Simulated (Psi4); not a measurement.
# HF/heavy-aug-cc-pVDZ (density fitting, sweep point 3) run of SF6 (sulfur hexafluoride)

What is the vertical ionisation energy of SF6 (sulfur hexafluoride) at HF/heavy-aug-cc-pVDZ (density fitting, sweep point 3)? The job is set up through a Python script.

The results are computed with Psi4 1.11.

## (1) The structure to begin with

SF6 has 7 atoms, charge 0, and is taken as a singlet. SMILES: `FS(F)(F)(F)(F)F`. The coordinates come from a PBE0-D4/def2-TZVP relaxation.

Bond lengths: F1–S2 1.565 Å, S2–F3 1.565 Å, S2–F4 1.565 Å, S2–F5 1.565 Å, S2–F6 1.565 Å, S2–F7 1.565 Å. Some angles: F1–S2–F3 90.0°, F1–S2–F4 90.0°, F1–S2–F5 180.0°, F1–S2–F6 90.0°, F1–S2–F7 90.0°, F3–S2–F4 180.0°, F3–S2–F5 90.0°, F3–S2–F6 90.0°, F3–S2–F7 90.0°, F4–S2–F5 90.0°.

## (2) The energy at HF/heavy-aug-cc-pVDZ (density fitting, sweep point 3)

File calc.py:

```python
import psi4

psi4.set_memory(1600000000)
psi4.set_num_threads(1)
psi4.core.set_output_file('output.dat', False)

mol = psi4.geometry("""
0 1
F     -0.566040    -1.308390     0.646140
S      0.000000     0.000000     0.000000
F      1.164640     0.012530     1.045590
F     -1.164600    -0.012550    -1.045640
F      0.565990     1.308430    -0.646120
F     -0.879260     0.858880     0.969040
F      0.879260    -0.858900    -0.969010
symmetry c1
""")

options = {'reference': 'rhf', 'puream': True, 'scf_type': 'df'}
psi4.set_options(options)

energy_value = psi4.energy('scf/heavy-aug-cc-pVDZ')
print(f'total energy {energy_value:.8f} hartree = {energy_value * 27.211386:.5f} eV')
```

Launch:

```console
$ python calc.py
```

output.dat:

```text
[...]
  Running in c1 symmetry.
[...]
  Nuclear repulsion =  565.564093798421709
[...]
  Multiplicity = 1
[...]
  Nalpha       = 35
  Nbeta        = 35
[...]
    Number of basis functions: 165
[...]
   @DF-RHF iter   1:  -993.80013324947015    7.32412e-01   5.25608e-03 DIIS/ADIIS
[...]
   @DF-RHF iter   7:  -994.08110385074019   -4.06511e-08   2.10045e-07 DIIS
[...]
    Orbital Energies [Eh]
    ---------------------
    Doubly Occupied:
       1A    -92.492260     2A    -26.393592     3A    -26.393591
       4A    -26.393561     5A    -26.393560     6A    -26.393560
       7A    -26.393527     8A     -9.421486     9A     -7.110517
      10A     -7.110517    11A     -7.110517    12A     -1.845196
      13A     -1.714717    14A     -1.714716    15A     -1.714714
      16A     -1.659648    17A     -1.659647    18A     -1.104874
      19A     -0.924786    20A     -0.924786    21A     -0.924785
      22A     -0.828506    23A     -0.828505    24A     -0.828505
      25A     -0.731440    26A     -0.731439    27A     -0.725813
      28A     -0.725813    29A     -0.725812    30A     -0.712594
      31A     -0.712594    32A     -0.712594    33A     -0.677647
      34A     -0.677647    35A     -0.677647
[...]
  @DF-RHF Final Energy:  -994.08110385074019
   => Energetics <=
    Nuclear Repulsion Energy =            565.5640937984217089
    One-Electron Energy =               -2507.1082058024417165
    Two-Electron Energy =                 947.4630081532798158
    Total Energy =                       -994.0811038507401918
[...]
 Multipole Moments:
 ------------------------------------------------------------------------------------
     Multipole            Electronic (a.u.)      Nuclear  (a.u.)        Total (a.u.)
 ------------------------------------------------------------------------------------
 L = 1.  Multiply by 2.5417464519 to convert [e a0] to [Debye]
 Dipole X            :          0.0000099            0.0000021            0.0000120
 Dipole Y            :         -0.0000092            0.0000000           -0.0000092
 Dipole Z            :          0.0000007            0.0000000            0.0000007
 Magnitude           :                                                    0.0000152
[...]
```

On the terminal:

```text
total energy -994.08110385 hartree = -27050.32463 eV
```

It took 5.4 s on 1 thread of AMD EPYC 7B13 (Zen 3), shared host; peak memory 0.39 GiB.

## (3) The doublet cation at the same level

File run.py:

```python
import psi4

psi4.set_memory(1600000000)
psi4.set_num_threads(1)
psi4.set_output_file('run.log', False)

geom = psi4.geometry("""
1 2
F     -0.566040    -1.308390     0.646140
S      0.000000     0.000000     0.000000
F      1.164640     0.012530     1.045590
F     -1.164600    -0.012550    -1.045640
F      0.565990     1.308430    -0.646120
F     -0.879260     0.858880     0.969040
F      0.879260    -0.858900    -0.969010
units angstrom
symmetry c1
""")

psi4.set_options({
    'reference': 'uhf',
    'puream': True,
    'scf_type': 'df',
    'maxiter': 100,
})

energy_value = psi4.energy("hf/heavy-aug-cc-pVDZ", molecule=geom)
print(f'hf/heavy-aug-cc-pVDZ energy: {energy_value:.10f} Eh')
for k, v in sorted(psi4.core.scalar_variables().items()):
    print(f'{k:45s} {v:18.10f}')
```

Launch:

```console
$ python run.py
```

run.log:

```text
[...]
  Running in c1 symmetry.
[...]
  Nuclear repulsion =  565.564093798421709
[...]
  Multiplicity = 2
[...]
  Nalpha       = 35
  Nbeta        = 34
[...]
    Number of basis functions: 165
[...]
   @DF-UHF iter   1:  -993.12891954738734    1.40363e+00   5.38417e-03 DIIS/ADIIS
[...]
   @DF-UHF iter  15:  -993.45634490996895   -3.18577e-07   7.62395e-07 DIIS
[...]
   @S^2 Observed:                7.840232291E-01
[...]
    Orbital Energies [Eh]
    ---------------------
    Alpha Occupied:
       1A    -92.770618     2A    -26.736575     3A    -26.736557
       4A    -26.736482     5A    -26.736475     6A    -26.645006
       7A    -26.644997     8A     -9.699783     9A     -7.389197
      10A     -7.389195    11A     -7.387604    12A     -2.144998
      13A     -2.040720    14A     -2.040650    15A     -1.989987
      16A     -1.959522    17A     -1.926242    18A     -1.389067
      19A     -1.228769    20A     -1.228742    21A     -1.185258
      22A     -1.168210    23A     -1.111482    24A     -1.111440
      25A     -1.064944    26A     -1.064883    27A     -1.047999
      28A     -1.041267    29A     -1.035183    30A     -1.000331
      31A     -0.988897    32A     -0.967876    33A     -0.967868
      34A     -0.949763    35A     -0.949744
[...]
  @DF-UHF Final Energy:  -993.45634490996895
   => Energetics <=
    Nuclear Repulsion Energy =            565.5640937984217089
    One-Electron Energy =               -2487.1720661989697874
    Two-Electron Energy =                 928.1516274905791306
    Total Energy =                       -993.4563449099689478
  UHF NO Occupations:
  HONO-2 :   33  A 1.9948056
  HONO-1 :   34  A 1.9945649
  HONO-0 :   35  A 1.0000000
  LUNO+0 :   36  A 0.0054351
  LUNO+1 :   37  A 0.0051944
[...]
 Multipole Moments:
 ------------------------------------------------------------------------------------
     Multipole            Electronic (a.u.)      Nuclear  (a.u.)        Total (a.u.)
 ------------------------------------------------------------------------------------
 L = 1.  Multiply by 2.5417464519 to convert [e a0] to [Debye]
 Dipole X            :         -0.0000517            0.0000021           -0.0000496
 Dipole Y            :          0.0000517            0.0000000            0.0000517
 Dipole Z            :          0.0000669            0.0000000            0.0000669
 Magnitude           :                                                    0.0000980
[...]
```

On the terminal:

```text
hf/heavy-aug-cc-pVDZ energy: -993.4563449100 Eh
CURRENT ENERGY                                   -993.4563449100
CURRENT REFERENCE ENERGY                         -993.4563449100
DD SOLVATION ENERGY                                 0.0000000000
HF KINETIC ENERGY                                 992.3171588627
HF POTENTIAL ENERGY                             -1985.7735037726
HF TOTAL ENERGY                                  -993.4563449100
HF VIRIAL RATIO                                     2.0011480060
NUCLEAR REPULSION ENERGY                          565.5640937984
ONE-ELECTRON ENERGY                             -2487.1720661990
PCM POLARIZATION ENERGY                             0.0000000000
PE ENERGY                                           0.0000000000
SCF ITERATION ENERGY                             -993.4563449100
SCF ITERATIONS                                     15.0000000000
SCF TOTAL ENERGY                                 -993.4563449100
TWO-ELECTRON ENERGY                               928.1516274906
```

Run time: 9 s. Hardware: 1 thread of AMD EPYC 7B13 (Zen 3), shared host; peak memory 0.39 GiB.

## (4) What came out

At HF/heavy-aug-cc-pVDZ (density fitting, sweep point 3):

```
                                          quantity          value
                         singlet SF6: total energy  -994.08110 Eh
                        singlet SF6: dipole moment         0.00 D
                          singlet SF6: HOMO energy      -18.44 eV
                          singlet SF6: LUMO energy        2.09 eV
                        singlet SF6: HOMO–LUMO gap       20.53 eV
                      doublet cation: total energy  -993.45634 Eh
doublet cation: HOMO energy (highest over α and β)      -23.06 eV
 doublet cation: LUMO energy (lowest over α and β)      -15.59 eV
                              doublet cation: ⟨S²⟩          0.784
vertical ionisation energy (to the doublet cation)      17.001 eV
```

Removing an electron at fixed nuclei costs 17.00 eV (392 kcal/mol). The negative HOMO energy of the first species, 18.44 eV, lies 1.44 eV above that difference.
